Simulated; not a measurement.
# CaMg: the cost of one run

Program: an electronic-structure code. Level of theory: DFT PBE, scalar-relativistic, plane waves, PAW. These are calculated values, not measurements.

## 1. The starting structure

Symmetry: Pm-3m, No. 221, cubic system. Conventional cell: a = 3.966 Å, b = 3.966 Å, c = 3.966 Å, α = 90.00°, β = 90.00°, γ = 90.00°. Around Ca (site symmetry m-3m) lie 8 Mg at 3.43 Å. Mg (site symmetry m-3m) has 8 Ca at 3.43 Å as nearest neighbours.

Coordinates:

```
Ca Mg
1.0
     3.96614    0.00000    0.00000
     0.00000    3.96614    0.00000
     0.00000    0.00000    3.96614
Ca Mg
1 1
Direct
  0.00000 0.00000 0.00000
  0.50000 0.50000 0.50000
```

The structure comes from the Materials Project (structure only).

## 2. Ground state at the listed geometry

input.yaml

```yaml
crystal:
  lattice:
    - [3.966138, 0.0, 0.0]
    - [0.0, 3.966138, 0.0]
    - [0.0, 0.0, 3.966138]
  atoms:
    - { symbol: Ca, position: [0.0, 0.0, 0.0] }
    - { symbol: Mg, position: [0.5, 0.5, 0.5] }
basis:
  ecutwfc: 500
  fft_grid_basis: typed
kpoints:
  mp_grid: { grid: [8, 8, 8] }
hamiltonian:
  xc: pbe
  pseudopotentials: { kind: paw }
scf:
  occupations: { method: gaussian, width: 0.05 }
output:
  forces: true
  stress: true
  eigenvalues: true
  bader: true
  write_density: true
  volumetric_format: npy
  elf: true
```

On the command line:

```
$ dft run input.yaml --threads 1 --pin off --max-ram 2560MiB --backend cpu --events-out ev --progress --plain --runs-dir out
```

Q: Estimate wall time and peak memory on 1 thread of Arm Neoverse N1, shared host.

About 12 s, with a peak of 0.32 GiB.
